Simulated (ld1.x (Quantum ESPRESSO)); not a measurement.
**A PAW potential for niobium, from input to tests**

Aim: build the potential from the settings below, then test how well it stands in for the atom: other configurations, scattering, ghost states and the plane-wave cutoff that it needs.

Method: ld1.x (Quantum ESPRESSO) 7.5, PBE, scalar-relativistic.

## (1) The atom and the settings

The settings as typed:

```
element                 : niobium (Nb, Z = 41)
type                    : PAW
frozen core             : [Ar] 3d10
valence charge          : 13
reference configuration : 4s2 4p6 4d4 5s1 5p0
partial waves           : 4s (bound): rcut 1.80, rcutus 2.05 bohr; 5s (bound): rcut 1.80, rcutus 2.05 bohr; 4p (bound): rcut 1.75, rcutus 2.05 bohr; 5p (bound, empty): rcut 1.75, rcutus 2.05 bohr; 4d (bound): rcut 1.60, rcutus 1.80 bohr; 4d channel at 2.3 Ry: rcut 1.60, rcutus 1.80 bohr
local potential         : all-electron potential smoothed inside 1.35 bohr (lloc = -2)
core correction         : Bessel-smoothed model core, default radius (core density twice the valence density)
augmentation charge     : BESSEL, radius 1.30 bohr
```

The outer shells as boxes (Hund's rule for the drawing; the calculation is spin-unpolarised):

```
[Ar] core
3d [↑↓][↑↓][↑↓][↑↓][↑↓]
4s [↑↓]
4p [↑↓][↑↓][↑↓]
4d [↑ ][↑ ][↑ ][↑ ][  ]
5s [↑ ]
5p [  ][  ][  ]
```

An earlier all-electron run gives the scale for the radii.

All-electron outer shells of the reference configuration (PBE, scalar-relativistic, ld1.x):

```json
{"shell": "3p", "level (eV)": "-346.84", "outermost node (bohr)": "0.17", "outermost maximum (bohr)": "0.39"}
{"shell": "3d", "level (eV)": "-196.29", "outermost node (bohr)": "–", "outermost maximum (bohr)": "0.33"}
{"shell": "4s", "level (eV)": "-58.39", "outermost node (bohr)": "0.53", "outermost maximum (bohr)": "1.04"}
{"shell": "4p", "level (eV)": "-34.52", "outermost node (bohr)": "0.54", "outermost maximum (bohr)": "1.12"}
{"shell": "5s", "level (eV)": "-3.98", "outermost node (bohr)": "1.41", "outermost maximum (bohr)": "3.08"}
{"shell": "4d", "level (eV)": "-3.04", "outermost node (bohr)": "0.55", "outermost maximum (bohr)": "1.49"}
{"shell": "5p", "level (eV)": "-1.11", "outermost node (bohr)": "1.63", "outermost maximum (bohr)": "4.26"}
```

## (2) Generation

The input, Nb.in:

```
 &input
   title='Nb', zed=41., rel=1, dft='PBE', iswitch=3,
   config='[Kr] 4d4 5s1 5p0',
   nld=3, rlderiv=2.25, eminld=-6.0, emaxld=5.0, deld=0.02
 /
 &inputp
   pseudotype=3, lpaw=.true., tm=.true., lloc=-2, rcloc=1.35,
   nlcc=.true., new_core_ps=.true.,
   which_augfun='BESSEL', rmatch_augfun=1.30,
   file_pseudopw='Nb.UPF', file_wfcaegen='ae.wfc', file_wfcncgen='nc.wfc', file_beta='beta', file_chi='chi', file_wfcusgen='us.wfc'
 /
6
4S  1  0   2.00   0.00  1.80  2.05  0.0
5S  2  0   1.00   0.00  1.80  2.05  0.0
4P  2  1   6.00   0.00  1.75  2.05  0.0
5P  3  1   0.00   0.00  1.75  2.05  0.0
4D  3  2   4.00   0.00  1.60  1.80  0.0
4D  3  2   0.00   2.30  1.60  1.80  0.0
 &test
   configts(1)='4s2 4p6 4d4 5s1 5p0'
 /
```

Run with:

```sh
$ ld1.x < Nb.in > Nb.out
```

Output in Nb.out (without the banner and most projector matrices):

```text
     Program LD1 v.7.5
     --------------------------- All-electron run ----------------------------

     Nb
     scalar relativistic calculation

     atomic number is 41.00
     dft =PBE   lsd =0 sic =0 latt =0  beta=0.20 tr2=1.0E-14
     Exchange-correlation= PBE
                           (   1   4   3   4   0   0   0)
     mesh =1227 r(mesh) = 100.62774 a.u. xmin = -7.00 dx = 0.01250
     1 Ry =  13.60569312 eV, c = 137.03599908

     n l     nl                  e(Ry)          e(Ha)          e(eV)
     1 0     1S 1( 2.00)     -1382.4059      -691.2029    -18808.5898
     2 0     2S 1( 2.00)      -193.3636       -96.6818     -2630.8458
     2 1     2P 1( 6.00)      -172.6539       -86.3269     -2349.0758
     3 0     3S 1( 2.00)       -32.2625       -16.1312      -438.9531
     3 1     3P 1( 6.00)       -25.4924       -12.7462      -346.8419
     4 0     4S 1( 2.00)        -4.2918        -2.1459       -58.3934
     4 1     4P 1( 6.00)        -2.5372        -1.2686       -34.5207
     3 2     3D 1(10.00)       -14.4271        -7.2136      -196.2913
     4 2     4D 1( 4.00)        -0.2234        -0.1117        -3.0401
     5 0     5S 1( 1.00)        -0.2927        -0.1463        -3.9817
     5 1     5P 1( 0.00)        -0.0816        -0.0408        -1.1108

     final scf error:  2.7E-15 reached in  33 iterations

     Etot =   -7639.229153 Ry,   -3819.614576 Ha, -103937.007546 eV

     Ekin =    7865.606760 Ry,    3932.803380 Ha,  107017.031802 eV
     Encl =  -18404.451792 Ry,   -9202.225896 Ha, -250405.323176 eV
     Eh   =    3136.952470 Ry,    1568.476235 Ha,   42680.412646 eV
     Exc  =    -237.336591 Ry,    -118.668295 Ha,   -3229.128818 eV

     normalization and overlap integrals

     s(1S/1S) =  1.000000  <r> =   0.0361  <r2> =    0.0018  r(max) =   0.0235
     s(2S/2S) =  1.000000  <r> =   0.1580  <r2> =    0.0294  r(max) =   0.1335
     s(2P/2P) =  1.000000  <r> =   0.1377  <r2> =    0.0232  r(max) =   0.1066
     s(3S/3S) =  1.000000  <r> =   0.4432  <r2> =    0.2251  r(max) =   0.3961
     s(3P/3P) =  1.000000  <r> =   0.4458  <r2> =    0.2314  r(max) =   0.3912
     s(4S/4S) =  1.000000  <r> =   1.1592  <r2> =    1.5246  r(max) =   1.0371
     s(4P/4P) =  1.000000  <r> =   1.3033  <r2> =    1.9519  r(max) =   1.1179
     s(3D/3D) =  1.000000  <r> =   0.4330  <r2> =    0.2261  r(max) =   0.3325
     s(4D/4D) =  1.000000  <r> =   2.2153  <r2> =    6.2771  r(max) =   1.4902
     s(5S/5S) =  1.000000  <r> =   3.7295  <r2> =   16.0135  r(max) =   3.0769
     s(5P/5P) =  1.000000  <r> =   5.4740  <r2> =   35.3447  r(max) =   4.2585

     ------------------------ End of All-electron run ------------------------

     --------------------- Generating PAW atomic setup --------------------

      Generating local potential from pseudized AE potential:
      Matching radius rcloc =   1.3500
      Enforcing V''(0)=0 (lloc=-2)

      Local pseudo, rcloc= 1.365 Estimated cut-off energy=    16.74 Ry

      Computing core charge for nlcc:

       r > 0.76 : true rho core
      Core charge pseudized with two Bessel functions
      Integrated core pseudo-charge :  15.19
      Wfc-us  4S rcutus= 2.037  Estimated cut-off energy=    13.50 Ry
      Wfc-us  5S rcutus= 2.037  Estimated cut-off energy=    27.55 Ry
      Wfc-us  4P rcutus= 2.037  Estimated cut-off energy=    20.43 Ry
      Wfc-us  5P rcutus= 2.037  Estimated cut-off energy=    37.60 Ry
      Wfc-us  4D rcutus= 1.798  Estimated cut-off energy=    34.87 Ry
      Wfc-us  4D rcutus= 1.798  Estimated cut-off energy=    48.60 Ry

     Required augmentation: BESSEL   radius:    1.300000
     Suggested rho cutoff for augmentation:  57.41 Ry

     Estimated PAW energy = -333.522164 Ryd

     The PAW screened D coefficients
     4.53855     3.35602     0.00000     0.00000     0.00000     0.00000
     3.35602     1.72120     0.00000     0.00000     0.00000     0.00000
     0.00000     0.00000     0.22172     0.50922     0.00000     0.00000
     0.00000     0.00000     0.50922     0.13360     0.00000     0.00000
     0.00000     0.00000     0.00000     0.00000    -0.00298     0.00611
     0.00000     0.00000     0.00000     0.00000     0.00611     0.02623

     The PAW descreened D coefficients (US)
     1.40132    -0.50630     0.00000     0.00000     0.00000     0.00000
    -0.50630    -0.94717     0.00000     0.00000     0.00000     0.00000
     0.00000     0.00000     1.71168    -0.38831     0.00000     0.00000
     0.00000     0.00000    -0.38831    -0.45993     0.00000     0.00000
     0.00000     0.00000     0.00000     0.00000     0.24309     0.29817
     0.00000     0.00000     0.00000     0.00000     0.29817     0.35402

     ------------------- End of pseudopotential generation -------------------

     [... the all-electron block is printed once more ...]


     Computing logarithmic derivative in   2.23714
     Computing logarithmic derivative in   2.23714
     Computing the partial wave expansion
     R is outside the sphere for l=    0 j= 0.00
     R is outside the sphere for l=    0 j= 0.00
     R is outside the sphere for l=    1 j= 0.00
     R is outside the sphere for l=    1 j= 0.00
     R is outside the sphere for l=    2 j= 0.00
     R is outside the sphere for l=    2 j= 0.00

     ---------------------- Testing the pseudopotential ----------------------

     Nb
     scalar relativistic calculation

     atomic number is 41.00   valence charge is 13.00
     dft = SLA  PW   PBX  PBC   lsd =0 sic =0 latt =0  beta=0.20 tr2=1.0E-14
     mesh =1227 r(mesh) = 100.62774 xmin = -7.00 dx = 0.01250

     n l     nl             e AE (Ry)        e PS (Ry)    De AE-PS (Ry)
     1 0     4S   1( 2.00)       -4.29183       -4.29182       -0.00001
     2 1     4P   1( 6.00)       -2.53723       -2.53722       -0.00001
     3 2     4D   1( 4.00)       -0.22345       -0.22344       -0.00000
     2 0     5S   1( 1.00)       -0.29265       -0.29265       -0.00000
     3 1     5P   1( 0.00)       -0.08164       -0.08164       -0.00000

     eps = 3.7E-16  iter =  6

     Etot =   -7639.229153 Ry,   -3819.614576 Ha, -103937.007546 eV
     Etotps =  -333.522159 Ry,    -166.761079 Ha,   -4537.800143 eV

     Ekin =     162.608190 Ry,      81.304095 Ha,    2212.397136 eV
     Encl =    -351.578878 Ry,    -175.789439 Ha,   -4783.474319 eV
     Ehrt =      92.785162 Ry,      46.392581 Ha,    1262.406435 eV
     Ecxc =    -237.336633 Ry,    -118.668316 Ha,   -3229.129394 eV
     (Ecc =     -55.189290 Ry,     -27.594645 Ha,    -750.888545 eV)

     ---------------------- End of pseudopotential test ----------------------
```

Wall time 1.8 s (1 thread of Neoverse-V2, shared host). This counts the later configuration tests of the new file too.

All-electron and pseudo partial waves u(r) = r·R(r), from the program's wave files:

```tsv
r (bohr)	4d AE	4d PS
0.103	-0.1127	0.0014
0.205	-0.2792	0.0105
0.308	-0.3058	0.0339
0.410	-0.2137	0.0752
0.513	-0.0635	0.1359
0.615	0.0981	0.2122
0.718	0.2501	0.3005
0.820	0.3793	0.3919
0.923	0.4848	0.4806
1.025	0.5649	0.5579
1.128	0.6231	0.6203
1.230	0.6618	0.6640
1.332	0.6848	0.6900
1.435	0.6955	0.7006
1.538	0.6963	0.6994
1.640	0.6899	0.6909
1.743	0.6779	0.6780
1.845	0.6622	0.6622
1.948	0.6436	0.6436
2.050	0.6234	0.6234
2.153	0.6019	0.6019
2.255	0.5801	0.5801
2.358	0.5578	0.5578
2.460	0.5358	0.5358
2.562	0.5141	0.5141
2.665	0.4926	0.4926
```

## (3) Transferability test

The input, Nb.test.in:

```
 &input
   title='Nb', zed=41., rel=1, dft='PBE', iswitch=2,
   config='[Kr] 4d4 5s1 5p0'
 /
 &test
   file_pseudo='Nb.UPF', nconf=8,
   configts(1)='4s2 4p6 4d4 5s1 5p0',
   configts(2)='4s2 4p6 4d4 5s0 5p0',
   configts(3)='4s2 4p6 4d3 5s0 5p0',
   configts(4)='4s2 4p6 4d2 5s0 5p0',
   configts(5)='4s2 4p5 4d4 5s1 5p0',
   configts(6)='4s2 4p6 4d3 5s2 5p0',
   configts(7)='4s2 4p6 4d4 5s0.5 5p0',
   configts(8)='4s2 4p6 4d3 5s1 5p0'
 /
```

Run with:

```sh
$ ld1.x < Nb.test.in > Nb.test.out
```

Nb.test.out, the pseudopotential blocks:

```text
     ---------------------- Testing the pseudopotential ----------------------

     Nb
     scalar relativistic calculation

     atomic number is 41.00   valence charge is 13.00
     dft =SLA  PW   PBX  PBC   lsd =0 sic =0 latt =0  beta=0.20 tr2=1.0E-14
     mesh =1227 r(mesh) = 100.62774 xmin = -7.00 dx = 0.01250

     n l     nl             e AE (Ry)        e PS (Ry)    De AE-PS (Ry)
     1 0     4S   1( 2.00)       -4.29183       -4.29182       -0.00001
     2 1     4P   1( 6.00)       -2.53723       -2.53722       -0.00001
     3 2     4D   1( 4.00)       -0.22345       -0.22344       -0.00000
     2 0     5S   1( 1.00)       -0.29265       -0.29265       -0.00000
     3 1     5P   1( 0.00)       -0.08164       -0.08164       -0.00000

     eps = 3.8E-16  iter =  6

     Etot =   -7639.229153 Ry,   -3819.614576 Ha, -103937.007546 eV
     Etotps =  -333.522159 Ry,    -166.761079 Ha,   -4537.800143 eV

     Ekin =     162.608190 Ry,      81.304095 Ha,    2212.397135 eV
     Encl =    -351.578878 Ry,    -175.789439 Ha,   -4783.474319 eV
     Ehrt =      92.785162 Ry,      46.392581 Ha,    1262.406434 eV
     Ecxc =    -237.336633 Ry,    -118.668316 Ha,   -3229.129394 eV
     (Ecc =     -55.189290 Ry,     -27.594645 Ha,    -750.888545 eV)

     ---------------------- End of pseudopotential test ----------------------

     ---------------------- Testing the pseudopotential ----------------------

     Nb
     [...]
     n l     nl             e AE (Ry)        e PS (Ry)    De AE-PS (Ry)
     1 0     4S   1( 2.00)       -4.76327       -4.76288       -0.00039
     2 1     4P   1( 6.00)       -3.01133       -3.01104       -0.00029
     3 2     4D   1( 4.00)       -0.68415       -0.68413       -0.00002
     2 0     5S   1( 0.00)       -0.69244       -0.69239       -0.00004
     3 1     5P   1( 0.00)       -0.42277       -0.42283        0.00006

     eps = 2.6E-15  iter = 15

     Etot =   -7638.741336 Ry,   -3819.370668 Ha, -103930.370459 eV
     Etotps =  -333.034267 Ry,    -166.517133 Ha,   -4531.162036 eV
     dEtot_ae =       0.487817 Ry
     dEtot_ps =       0.487892 Ry,   Delta E=      -0.000075 Ry

     [...]
     ---------------------- End of pseudopotential test ----------------------

     ---------------------- Testing the pseudopotential ----------------------

     Nb
     [...]
     n l     nl             e AE (Ry)        e PS (Ry)    De AE-PS (Ry)
     1 0     4S   1( 2.00)       -5.57804       -5.57701       -0.00104
     2 1     4P   1( 6.00)       -3.81260       -3.81179       -0.00081
     3 2     4D   1( 3.00)       -1.40379       -1.40362       -0.00018
     2 0     5S   1( 0.00)       -1.24362       -1.24363        0.00001
     3 1     5P   1( 0.00)       -0.89815       -0.89827        0.00012

     eps = 5.1E-15  iter = 17

     Etot =   -7637.709395 Ry,   -3818.854697 Ha, -103916.330190 eV
     Etotps =  -332.002456 Ry,    -166.001228 Ha,   -4517.123530 eV
     dEtot_ae =       1.519758 Ry
     dEtot_ps =       1.519703 Ry,   Delta E=       0.000055 Ry

     [...]
     ---------------------- End of pseudopotential test ----------------------

     ---------------------- Testing the pseudopotential ----------------------

     Nb
     [...]
     n l     nl             e AE (Ry)        e PS (Ry)    De AE-PS (Ry)
     1 0     4S   1( 2.00)       -6.53694       -6.53489       -0.00205
     2 1     4P   1( 6.00)       -4.75007       -4.74856       -0.00152
     3 2     4D   1( 2.00)       -2.24874       -2.24829       -0.00046
     2 0     5S   1( 0.00)       -1.87832       -1.87915        0.00084
     3 1     5P   1( 0.00)       -1.46106       -1.46098       -0.00008

     eps = 9.4E-16  iter = 12

     Etot =   -7635.892190 Ry,   -3817.946095 Ha, -103891.605858 eV
     Etotps =  -330.185557 Ry,    -165.092778 Ha,   -4492.403362 eV
     dEtot_ae =       3.336963 Ry
     dEtot_ps =       3.336602 Ry,   Delta E=       0.000361 Ry

     [...]
     ---------------------- End of pseudopotential test ----------------------

     ---------------------- Testing the pseudopotential ----------------------

     Nb
     [...]
     n l     nl             e AE (Ry)        e PS (Ry)    De AE-PS (Ry)
     1 0     4S   1( 2.00)       -5.12540       -5.12115       -0.00426
     2 1     4P   1( 5.00)       -3.34492       -3.34188       -0.00304
     3 2     4D   1( 4.00)       -0.91365       -0.91279       -0.00086
     2 0     5S   1( 1.00)       -0.79171       -0.79145       -0.00026
     3 1     5P   1( 0.00)       -0.48826       -0.48887        0.00061

     eps = 2.4E-15  iter = 19

     Etot =   -7636.307646 Ry,   -3818.153823 Ha, -103897.258426 eV
     Etotps =  -330.600804 Ry,    -165.300402 Ha,   -4498.053090 eV
     dEtot_ae =       2.921506 Ry
     dEtot_ps =       2.921354 Ry,   Delta E=       0.000152 Ry

     [...]
     ---------------------- End of pseudopotential test ----------------------

     ---------------------- Testing the pseudopotential ----------------------

     Nb
     [...]
     n l     nl             e AE (Ry)        e PS (Ry)    De AE-PS (Ry)
     1 0     4S   1( 2.00)       -4.47089       -4.47095        0.00006
     2 1     4P   1( 6.00)       -2.70592       -2.70591       -0.00002
     3 2     4D   1( 3.00)       -0.34067       -0.34061       -0.00006
     2 0     5S   1( 2.00)       -0.34423       -0.34424        0.00002
     3 1     5P   1( 0.00)       -0.10730       -0.10727       -0.00003

     eps = 8.7E-16  iter = 13

     Etot =   -7639.267089 Ry,   -3819.633544 Ha, -103937.523696 eV
     Etotps =  -333.560281 Ry,    -166.780141 Ha,   -4538.318822 eV
     dEtot_ae =      -0.037936 Ry
     dEtot_ps =      -0.038122 Ry,   Delta E=       0.000186 Ry

     [...]
     ---------------------- End of pseudopotential test ----------------------

     ---------------------- Testing the pseudopotential ----------------------

     Nb
     [...]
     n l     nl             e AE (Ry)        e PS (Ry)    De AE-PS (Ry)
     1 0     4S   1( 2.00)       -4.51500       -4.51480       -0.00020
     2 1     4P   1( 6.00)       -2.76193       -2.76179       -0.00014
     3 2     4D   1( 4.00)       -0.44328       -0.44327       -0.00001
     2 0     5S   1( 0.50)       -0.48563       -0.48561       -0.00002
     3 1     5P   1( 0.00)       -0.24426       -0.24429        0.00002

     eps = 5.7E-15  iter = 13

     Etot =   -7639.035245 Ry,   -3819.517623 Ha, -103934.369304 eV
     Etotps =  -333.328212 Ry,    -166.664106 Ha,   -4535.161362 eV
     dEtot_ae =       0.193907 Ry
     dEtot_ps =       0.193947 Ry,   Delta E=      -0.000040 Ry

     [...]
     ---------------------- End of pseudopotential test ----------------------

     ---------------------- Testing the pseudopotential ----------------------

     Nb
     [...]
     n l     nl             e AE (Ry)        e PS (Ry)    De AE-PS (Ry)
     1 0     4S   1( 2.00)       -4.98381       -4.98317       -0.00064
     2 1     4P   1( 6.00)       -3.21962       -3.21912       -0.00050
     3 2     4D   1( 3.00)       -0.83799       -0.83785       -0.00014
     2 0     5S   1( 1.00)       -0.77168       -0.77162       -0.00006
     3 1     5P   1( 0.00)       -0.47853       -0.47858        0.00005

     eps = 9.0E-15  iter = 16

     Etot =   -7638.713366 Ry,   -3819.356683 Ha, -103929.989915 eV
     Etotps =  -333.006491 Ry,    -166.503245 Ha,   -4530.784124 eV
     dEtot_ae =       0.515786 Ry
     dEtot_ps =       0.515668 Ry,   Delta E=       0.000118 Ry

     [...]
     ---------------------- End of pseudopotential test ----------------------
```

The tests as a table, with energies relative to 4s2 4p6 4d4 5s1 5p0.

```csv
valence configuration,charge,ΔE all-electron (eV),error AE − PS (meV)
4s2 4p6 4d4 5s0 5p0,+1,6.637,-1.0
4s2 4p6 4d3 5s0 5p0,+2,20.677,+0.7
4s2 4p6 4d2 5s0 5p0,+3,45.402,+4.9
4s2 4p5 4d4 5s1 5p0,+1,39.749,+2.1
4s2 4p6 4d3 5s2 5p0,0,-0.516,+2.5
4s2 4p6 4d4 5s0.5 5p0,+0.5,2.638,-0.5
4s2 4p6 4d3 5s1 5p0,+1,7.018,+1.6
```

## (4) Does it scatter like the atom?

Taken from the files of the generation run. The phase is arctan(r·u′/u) with u = r·R, unwrapped, with energies in Ry. A pole is an energy at which the radial function vanishes at the test radius. The pseudo phase is shifted by a multiple of π to meet the all-electron one at the reference energy. Levels narrower than the energy grid can be missing from the poles. The last column is the largest difference on the grid between −1 and +1 Ry.

| channel | radius (bohr) | reference (Ry) | poles AE | poles PS | window around the reference with phases within 0.05 rad (Ry) | largest difference near zero (rad) |
| --- | --- | --- | --- | --- | --- | --- |
| s | 2.24 | -0.29 | -4.08 | -4.08, 4.92 | the whole range | 0.005 |
| p | 2.24 | -0.08 | -2.13 | -2.13 | below 2.1 | 0.001 |
| d | 2.24 | -0.22 | 0.99 | 0.99 | the whole range | 0.000 |

Phases (rad) along the scan:

```tsv
E (Ry)	s AE	s PS	d AE	d PS
-6.00	1.330	1.330	1.383	1.383
-5.48	1.292	1.292	1.373	1.373
-4.96	1.193	1.192	1.362	1.362
-4.44	-0.505	-0.506	1.348	1.348
-3.92	-1.640	-1.640	1.331	1.331
-3.40	-1.735	-1.735	1.310	1.310
-2.88	-1.783	-1.783	1.281	1.281
-2.36	-1.824	-1.824	1.239	1.239
-1.84	-1.868	-1.869	1.172	1.172
-1.32	-1.925	-1.925	1.042	1.042
-0.80	-2.004	-2.005	0.681	0.680
-0.28	-2.132	-2.132	-0.546	-0.546
0.24	-2.368	-2.369	-1.299	-1.299
0.76	-2.855	-2.860	-1.517	-1.517
1.28	-3.593	-3.607	-1.623	-1.623
1.80	-4.094	-4.110	-1.697	-1.697
2.32	-4.336	-4.352	-1.765	-1.765
2.84	-4.466	-4.483	-1.842	-1.842
3.36	-4.546	-4.565	-1.949	-1.950
3.88	-4.601	-4.624	-2.134	-2.135
4.40	-4.642	-4.670	-2.535	-2.537
4.92	-4.674	-4.713	-3.357	-3.363
```

## (5) Plane-wave convergence, by spherical Bessel functions

A separate test, outside the generator: the pseudo-atom's Hamiltonian at the reference potential is diagonalised in spherical Bessel functions j_l(qr) that vanish at 20 bohr, with q² up to the cutoff.

All-electron valence levels (Ry): 4s -4.2918, 5s -0.2927, 4p -2.5372, 5p -0.0816, 4d -0.2235. The lowest levels of each channel (Ry) by cutoff; the last column sums, over occupied levels, occupation times the distance from the level at 400 Ry. A positive value at high cutoff is not a bound level.

```tsv
cutoff (Ry)	s #1	s #2	p #1	p #2	d #1	f #1	Σ f·Δε (mRy)
8	-4.2583	-0.2512	-2.3766	-0.0585	-0.0159	0.1018	1903.0
12	-4.2892	-0.2714	-2.5069	-0.0670	-0.0955	0.1018	720.8
18	-4.2914	-0.2887	-2.5354	-0.0735	-0.1858	0.1018	166.7
25	-4.2917	-0.2924	-2.5368	-0.0798	-0.2165	0.1018	31.2
30	-4.2918	-0.2925	-2.5370	-0.0813	-0.2223	0.1018	6.1
40	-4.2918	-0.2926	-2.5372	-0.0815	-0.2233	0.1018	1.3
50	-4.2919	-0.2927	-2.5372	-0.0816	-0.2234	0.1018	0.6
60	-4.2919	-0.2927	-2.5372	-0.0816	-0.2235	0.1018	0.2
400	-4.2919	-0.2927	-2.5372	-0.0816	-0.2235	0.1018	0.0
```

The sum stays within 10 mRy from 30 Ry and within 1 mRy from 50 Ry. The sum leaves out empty levels, which can need more. Ghost test: no level below the all-electron spectrum of its channel (s, p, d, f tested).

## (6) Results

| quantity | value |
| --- | --- |
| cutoffs for 10 and 1 mRy, occupied levels | 30 Ry and 50 Ry |
| bound ghosts | none found |
| largest test error (AE − PS) | +4.9 meV, for 4s2 4p6 4d2 5s0 5p0 |
| largest phase difference near zero energy, channels read | 0.005 rad |
| lowest eigenvalue of the overlap (Bessel basis) | 0.009 (p) |

**Reading.** The overlap operator is nearly singular (0.009). The worst unpolarised test, 4s2 4p6 4d2 5s0 5p0, is off by 4.9 meV on 45.4 eV; by total energies transferability rates as very good. It counts as soft on the atom at that tolerance, with 30 Ry needed at the looser tolerance. The slowest occupied level is 4d: taken alone it needs 35 Ry to come within 1 mRy, against 25 Ry for 5s. It is free of bound ghosts as far as tested. Near zero energy the phases of the channels with partial waves agree within 0.005 rad.
